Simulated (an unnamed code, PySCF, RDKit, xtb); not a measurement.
# GeSbNHCl: a search for the lowest isomer, part 2 of 2

Task: start from the formula GeSbNHCl, draw up candidate structures, narrow them down in stages, and characterise the one that lies lowest at 298.15 K.

xtb, the unnamed code and PySCF; isolated molecules. Earlier steps stand in the parts before.

## Step 12: c963a at CCSD(T)/def2-SVP

The input, input.yaml:

```yaml
crystal:
  periodic: [false, false, false]
  atoms:
    - {symbol: Cl, position_ang: [-2.962468, 3.206070, 0.251146]}
    - {symbol: Ge, position_ang: [-2.451248, 1.063377, 0.846993]}
    - {symbol: "N", position_ang: [-1.256629, 1.515781, 2.344059]}
    - {symbol: Sb, position_ang: [-2.766119, 1.502960, 3.625007]}
    - {symbol: H, position_ang: [-0.344813, 1.956852, 2.479407]}
basis:
  gaussian: {orbitals: def2-SVP}
correlation: {method: ccsd_t, frozen_orbitals: {H: 0, "N": 1, Ge: 9, Sb: 4, Cl: 5}}
```

Started as:

```sh
$ dft run input.yaml --threads 1 --pin off --max-ram 2610MiB --events-out events.jsonl --progress --plain --runs-dir runs
```

The log of the run, cut to the lines that bear on the results:

```text
Warning: RAYON_NUM_THREADS=1 ignored (pool sized by the plan → 1); use --threads N
Functional definition: HF
  name "HF"
[...]
1003 factors; integrals over basis functions are off by at most 5.0e-4 eV
[...]
mean field -76973.07171128 eV, -2828.7082111677 hartree, gradient 3.0e-6 eV, S^2 0.000000; 3 other end points of the search recorded, 0 dependent functions left out; unrestricted orbitals would lower it
[...]
reference -76973.07171128 eV, -2828.7082111677 hartree; 21, 21 occupied and 55, 55 virtual orbitals, 1003 factors
second order -16.95186433 eV of doubles, -0.00000000 eV of singles
cycle   1  -17.49374286 eV  change   -2.3e-3 eV  update   3.5e-3
[...]
cycle  11  -17.49610759 eV  change   -6.4e-6 eV  update   1.2e-5
perturbative correction -0.73466704 eV, -0.0269985157 hartree
Total energy: -76991.30248591 eV, -2829.3781797779 hartree
```

Run time: 41 s. Hardware: 1 thread of AMD EPYC 7R43 (Zen 3), shared host.

For c963a, c615 the log finds that unrestricted Hartree-Fock orbitals lie lower, a sign to watch the closed-shell reference there.

## Step 13: The ranking

Energies in kcal/mol from c621a; G adds the thermal terms to the CCSD(T)/def2-SVP + MP2/def2-TZVPP - MP2/def2-SVP energy. The columns left of the relaxed level are at the tight-binding geometries.

```
label                SMILES     spin  GFN2-xTB  HF/STO-3G  r2SCAN-D4/def2-SVP  B3LYP-D3(BJ)/def2-SVP  HF/def2-SVP  MP2/def2-SVP  CCSD(T)/def2-SVP + MP2/def2-TZVPP - MP2/def2-SVP     G  share at equilibrium     T1
c621a  [Cl][Sb]1[NH][Ge]1 ‡  singlet       0.0        0.0                 0.0                    0.0          0.0           0.0                                               0.0   0.0               100.0 %  0.017
c963a  [Cl][Ge]1[NH][Sb]1 ‡  singlet      -3.0       23.9                13.3                   13.1         13.8          13.3                                              11.4  10.9               < 0.1 %  0.024
 c615  [NH]1[Ge][Cl][Sb]1 ‡  singlet      -3.1       20.7                19.6                   15.9         13.1          19.5                                              19.9  20.7               < 0.1 %  0.024
```

‡ marks the bonded skeleton alone, with all bonds drawn single: no Lewis structure was assigned that passes a check against the bond lengths.

Lowest found: c621a, `[Cl][Sb]1[NH][Ge]1` ‡, a singlet of point group C1. Bond lengths: Ge2–N3 1.807 Å, Cl1–Sb4 2.440 Å, Ge2–Sb4 2.733 Å, N3–Sb4 2.103 Å, N3–H5 1.019 Å. Angles: Ge2–N3–Sb4 88.4°, N3–Ge2–Sb4 50.3°, Cl1–Sb4–Ge2 95.1°, Cl1–Sb4–N3 98.3°, Ge2–Sb4–N3 41.4°, Ge2–N3–H5 139.2°, Sb4–N3–H5 130.8°.

```xyz
5

Cl   -0.4122    0.0239    2.7566
Ge   -3.4218    2.3779    2.8293
N    -2.5111    2.3150    1.2697
Sb   -0.7265    2.4138    2.3775
H    -2.6752    2.0932    0.2889
```

‡ marks the bonded skeleton alone, with all bonds drawn single: no Lewis structure was assigned that passes a check against the bond lengths.

## Step 14: Density, orbitals and dipole (PBE0/def2-TZVPD)

The input, input.yaml:

```yaml
basis:
  gaussian:
    orbitals: def2-TZVPD
crystal:
  periodic: [false, false, false]
  atoms:
    - {symbol: Cl, position_ang: [-0.412177, 0.023938, 2.756587]}
    - {symbol: Ge, position_ang: [-3.421831, 2.377926, 2.829287]}
    - {symbol: "N", position_ang: [-2.511112, 2.315022, 1.269740]}
    - {symbol: Sb, position_ang: [-0.726474, 2.413779, 2.377523]}
    - {symbol: H, position_ang: [-2.675243, 2.093218, 0.288899]}
hamiltonian:
  xc: {name: PBE0}
output: {forces: true, orbitals: {seedname: orbitals}}
```

Started as:

```sh
$ dft run input.yaml --threads 1 --pin off --max-ram 2610MiB --events-out events.jsonl --progress --plain --runs-dir runs
```

The log of the run, cut to the lines that bear on the results:

```text
Warning: RAYON_NUM_THREADS=1 ignored (pool sized by the plan → 1); use --threads N
Functional definition: PBE0
  name "PBE0"
[...]
1447 factors; their error is unknown
[...]
mean field -77074.49762669 eV, -2832.4355448098 hartree, gradient 5.0e-5 eV, S^2 0.000000; 0 other end points of the search recorded, 0 dependent functions left out
[...]
reference -77074.49766557 eV, -2832.4355462388 hartree; 40, 40 occupied and 162, 162 virtual orbitals, 1447 factors
[...]
Atom 0 at    -0.412177     0.023938     2.756587 Å, force    -0.051604     0.483105    -0.079243 eV/Å
Atom 1 at    -3.421831     2.377926     2.829287 Å, force     0.452005     0.004758    -0.288417 eV/Å
Atom 2 at    -2.511112     2.315022     1.269740 Å, force     0.334721    -0.033321     0.223427 eV/Å
Atom 3 at    -0.726474     2.413779     2.377523 Å, force    -0.818452    -0.532093    -0.222126 eV/Å
Atom 4 at    -2.675243     2.093218     0.288899 Å, force     0.083330     0.077552     0.366359 eV/Å
Dipole moment:    -0.375325     0.561572    -0.174688 e Å
```

Run time: 17 s. Hardware: 1 thread of AMD EPYC 7R43 (Zen 3), shared host; peak memory 0.65 GiB.

## Step 15: Frequencies after a tight-binding relaxation (GFN2-xTB)

The input, start.xyz:

```xyz
5
c621a
Cl    -0.412177     0.023938     2.756587
Ge    -3.421831     2.377926     2.829287
N     -2.511112     2.315022     1.269740
Sb    -0.726474     2.413779     2.377523
H     -2.675243     2.093218     0.288899
```

Started as:

```sh
$ xtb start.xyz --gfn 2 --ohess tight
```

The log of the run, cut to the lines that bear on the results:

```text
[...]
         ::                     SUMMARY                     ::
         :::::::::::::::::::::::::::::::::::::::::::::::::::::
         :: total energy             -12.206396235511 Eh    ::
         :: gradient norm              0.000121658085 Eh/a0 ::
         :: HOMO-LUMO gap              2.016756766484 eV    ::
         ::.................................................::
         :: SCC energy               -12.242970295783 Eh    ::
         :: -> isotropic ES            0.023059241507 Eh    ::
         :: -> anisotropic ES         -0.001437840067 Eh    ::
         :: -> anisotropic XC         -0.001718826704 Eh    ::
         :: -> dispersion             -0.004952057222 Eh    ::
         :: repulsion energy           0.036574060272 Eh    ::
         :: add. restraining           0.000000000000 Eh    ::
         :: total charge               0.000000000000 e     ::
         :::::::::::::::::::::::::::::::::::::::::::::::::::::
[...]
          | TOTAL ENERGY              -12.206396235503 Eh   |
          | TOTAL ENTHALPY            -12.184333222452 Eh   |
          | TOTAL FREE ENERGY         -12.224026693490 Eh   |
          | GRADIENT NORM               0.000121549939 Eh/α |
[...]
```

## Step 16: Electronic excitations (TD-B3LYP/def2-SVPD)

An in-house driver calls PySCF's response routines at TD-B3LYP/def2-SVPD; it has no typed input.

The log of the run:

```text
coarse grid: 29352 points
cycle   1  E = -2829.1075255003  dE = -2.260e+01  |g| = 3.277e+00  |ddm| = 1.262e+01
cycle   2  E = -2757.1791874712  dE =  7.193e+01  |g| = 9.775e+00  |ddm| = 3.630e+01
cycle   3  E = -2832.3991326901  dE = -7.522e+01  |g| = 8.477e-01  |ddm| = 3.588e+01
cycle   4  E = -2832.2349054591  dE =  1.642e-01  |g| = 1.062e+00  |ddm| = 2.821e+00
cycle   5  E = -2832.5023162541  dE = -2.674e-01  |g| = 4.485e-01  |ddm| = 1.467e+00
cycle   6  E = -2832.5526105868  dE = -5.029e-02  |g| = 2.036e-01  |ddm| = 6.094e-01
cycle   7  E = -2832.5597370329  dE = -7.126e-03  |g| = 1.104e-01  |ddm| = 3.246e-01
cycle   8  E = -2832.5630260464  dE = -3.289e-03  |g| = 1.977e-02  |ddm| = 1.526e-01
cycle   9  E = -2832.5630984477  dE = -7.240e-05  |g| = 3.443e-03  |ddm| = 2.503e-02
cycle  10  E = -2832.5631020713  dE = -3.624e-06  |g| = 7.472e-04  |ddm| = 5.796e-03
final grid: 55192 points
cycle  11  E = -2832.5630776287  dE = -4.631e-08  |g| = 6.991e-04  |ddm| = 2.250e-03
cycle  12  E = -2832.5630775524  dE =  7.625e-08  |g| = 8.646e-04  |ddm| = 1.925e-03
cycle  13  E = -2832.5630777577  dE = -2.052e-07  |g| = 3.220e-04  |ddm| = 1.194e-03
cycle  14  E = -2832.5630777852  dE = -2.754e-08  |g| = 4.914e-05  |ddm| = 3.578e-04
cycle  15  E = -2832.5630777858  dE = -5.793e-10  |g| = 1.589e-05  |ddm| = 8.496e-05
converged SCF energy = -2832.5630777858

Static polarisability (au): isotropic 103.227, principal 77.180 91.908 140.591

Singlet excitations
state   eV       nm        f      main configurations
  1   2.3894    518.9   0.00033   H->L 0.99
  2   3.3472    370.4   0.00103   H->L+2 0.98
  3   3.8963    318.2   0.01425   H->L+3 0.78, H->L+1 0.20
  4   4.1404    299.4   0.20308   H->L+1 0.59, H->L+3 0.19
  5   4.3589    284.4   0.01317   H-1->L 0.90
  6   4.8312    256.6   0.05625   H-2->L 0.78
  7   5.1654    240.0   0.00335   H-3->L 0.93
  8   5.1986    238.5   0.00237   H-2->L+1 0.68, H-1->L+1 0.23

Triplet excitations (Tamm-Dancoff, eV): 2.0368 2.5651 2.9272
```

The roots found:

```
excited state  energy (eV)  strength
            1        2.389    0.0003
            2        3.347    0.0010
            3        3.896    0.0143
            4        4.140    0.2031
            5        4.359    0.0132
            6        4.831    0.0563
            7        5.165    0.0034
            8        5.199    0.0024
```

## Step 17: The cation at the same geometry (PBE0/def2-TZVPD)

The input, input.yaml:

```yaml
basis:
  gaussian: {orbitals: def2-TZVPD}
crystal:
  periodic: [false, false, false]
  atoms:
    - {symbol: Cl, position_ang: [-0.412177, 0.023938, 2.756587]}
    - {symbol: Ge, position_ang: [-3.421831, 2.377926, 2.829287]}
    - {symbol: N, position_ang: [-2.511112, 2.315022, 1.269740]}
    - {symbol: Sb, position_ang: [-0.726474, 2.413779, 2.377523]}
    - {symbol: H, position_ang: [-2.675243, 2.093218, 0.288899]}
total_charge: 1
magnetization: {spin_polarized: true, initial_magnetization: 1}
hamiltonian: {xc: pbe0}
```

Started as:

```sh
$ dft run input.yaml --threads 1 --pin off --max-ram 2610MiB --events-out events.jsonl --progress --plain --runs-dir runs
```

The log of the run, cut to the lines that bear on the results:

```text
Warning: RAYON_NUM_THREADS=1 ignored (pool sized by the plan → 1); use --threads N
[... 2 set-up lines as earlier in the session ...]
[...]
1447 factors; their error is unknown
[...]
mean field -77066.60579737 eV, -2832.1455254317 hartree, gradient 2.6e-5 eV, S^2 0.756700; 0 other end points of the search recorded, 0 dependent functions left out
reference -77066.60583951 eV, -2832.1455269805 hartree; 40, 39 occupied and 162, 163 virtual orbitals, 1447 factors
Total energy: -77066.60583951 eV, -2832.1455269805 hartree
```

It took 24 s on 1 thread of AMD EPYC 7R43 (Zen 3), shared host; peak memory 0.78 GiB.

Difference from the parent: 7.89 eV.

## Step 18: The anion at the same geometry (PBE0/def2-TZVPD)

The input, input.yaml:

```yaml
crystal:
  periodic: [false, false, false]
  atoms:
    - symbol: Cl
      position_ang: [-0.412177, 0.023938, 2.756587]
    - symbol: Ge
      position_ang: [-3.421831, 2.377926, 2.829287]
    - symbol: N
      position_ang: [-2.511112, 2.315022, 1.269740]
    - symbol: Sb
      position_ang: [-0.726474, 2.413779, 2.377523]
    - symbol: H
      position_ang: [-2.675243, 2.093218, 0.288899]
basis:
  gaussian: {orbitals: def2-TZVPD}
total_charge: -1
magnetization: {spin_polarized: true, initial_magnetization: 1}
hamiltonian: {xc: pbe0}
scf: {lower_state_search: "off"}
```

Started as:

```sh
$ dft run input.yaml --threads 1 --pin off --max-ram 2610MiB --events-out events.jsonl --progress --plain --runs-dir runs
```

The log of the run, cut to the lines that bear on the results:

```text
Warning: RAYON_NUM_THREADS=1 ignored (pool sized by the plan → 1); use --threads N
[... 2 set-up lines as earlier in the session ...]
[...]
1447 factors; their error is unknown
[...]
mean field -77075.23524799 eV, -2832.4626518927 hartree, gradient 4.9e-6 eV, S^2 0.759210; 0 other end points of the search recorded, 0 dependent functions left out
reference -77075.23528234 eV, -2832.4626531553 hartree; 41, 40 occupied and 161, 162 virtual orbitals, 1447 factors
Total energy: -77075.23528234 eV, -2832.4626531553 hartree
Checks for a lower state left out: stability, starts, cluster_reference, orbital_swaps, neighbouring_geometries, increment
```

It took 20 s on 1 thread of AMD EPYC 7R43 (Zen 3), shared host; peak memory 0.66 GiB.

Parent less the species with the added electron: 0.74 eV.

## Step 19: The triplet at the same geometry (PBE0/def2-TZVPD)

Edit input.yaml of step 18 so:

```diff
@@ -14,6 +14,8 @@
 basis:
-  gaussian: {orbitals: def2-TZVPD}
-total_charge: -1
-magnetization: {spin_polarized: true, initial_magnetization: 1}
-hamiltonian: {xc: pbe0}
-scf: {lower_state_search: "off"}
+  gaussian:
+    orbitals: def2-TZVPD
+magnetization:
+  spin_polarized: true
+  initial_magnetization: 2
+hamiltonian:
+  xc: {name: PBE0}
```

Started as:

```sh
$ dft run input.yaml --threads 1 --pin off --max-ram 2610MiB --events-out events.jsonl --progress --plain --runs-dir runs
```

The log of the run, cut to the lines that bear on the results:

```text
Warning: RAYON_NUM_THREADS=1 ignored (pool sized by the plan → 1); use --threads N
[... 2 set-up lines as earlier in the session ...]
[...]
1447 factors; their error is unknown
[...]
mean field -77072.42859883 eV, -2832.3595094387 hartree, gradient 1.4e-5 eV, S^2 2.010453; 6 other end points of the search recorded, 0 dependent functions left out
reference -77072.42863919 eV, -2832.3595109219 hartree; 41, 39 occupied and 161, 163 virtual orbitals, 1447 factors
Total energy: -77072.42863919 eV, -2832.3595109219 hartree
```

It took 61 s on 1 thread of AMD EPYC 7R43 (Zen 3), shared host; peak memory 0.78 GiB.

It lies 2.07 eV above the singlet.

## Step 20: Outcome

This closing draws on all 2 parts.

```
                                                        quantity                                                                                value
                                          lowest structure found                                                    [Cl][Sb]1[NH][Ge]1 ‡, singlet, C1
                                                   next finalist                             [Cl][Ge]1[NH][Sb]1 ‡, singlet, 10.9 kcal/mol higher in G
                       share at equilibrium, among the finalists                                                                              100.0 %
                                                          funnel  32 starts, 20 minima at GFN2-xTB, 18 screening runs, 4 rescued, 4 relaxed, 3 ranked
harmonic wavenumbers, lowest and highest (B3LYP-D3(BJ)/def2-SVP)                                                                     71 and 3565 cm⁻¹
                             rotational constants, same geometry                                                       0.09685, 0.03658, 0.02927 cm⁻¹
                                 dipole moment (PBE0/def2-TZVPD)                                                                               3.35 D
                                   HOMO energy (PBE0/def2-TZVPD)                                                                             -6.06 eV
                                   LUMO energy (PBE0/def2-TZVPD)                                                                             -2.31 eV
                                 HOMO–LUMO gap (PBE0/def2-TZVPD)                                                                              3.76 eV
                          lowest excitation (TD-B3LYP/def2-SVPD)                                                                  2.39 eV (f = 0.000)
                    strongest of the states computed, same level                                                                  4.14 eV (f = 0.203)
             lowest triplet excitation, same level, Tamm-Dancoff                                                                              2.04 eV
                                      vertical ionisation energy                                                                              7.89 eV
                                      vertical electron affinity                                                                              0.74 eV
                                   vertical triplet less singlet                                                                             +2.07 eV
```

What this shows: `[Cl][Sb]1[NH][Ge]1` ‡ comes out lowest. The margin of 10.9 kcal/mol over the next finalist is beyond the usual error of the last level; it says nothing of structures that weren't ranked. HF/STO-3G, r2SCAN-D4/def2-SVP, B3LYP-D3(BJ)/def2-SVP, HF/def2-SVP and MP2/def2-SVP already put its bonding pattern lowest among the structures in one piece; GFN2-xTB favours the singlet [NH]1[Ge][Cl][Sb]1 ‡. A large T1 diagnostic among the finalists warns that one reference determinant may not suffice. It concerns: the finalist [Cl][Ge]1[NH][Sb]1 ‡ (singlet); the finalist [NH]1[Ge][Cl][Sb]1 ‡ (singlet). Spin-orbit coupling, which matters for elements this heavy, is left out. Lowest found is not proven lowest: the search is finite, and each finalist counts with one conformer.

‡ marks the bonded skeleton alone, with all bonds drawn single: no Lewis structure was assigned that passes a check against the bond lengths.
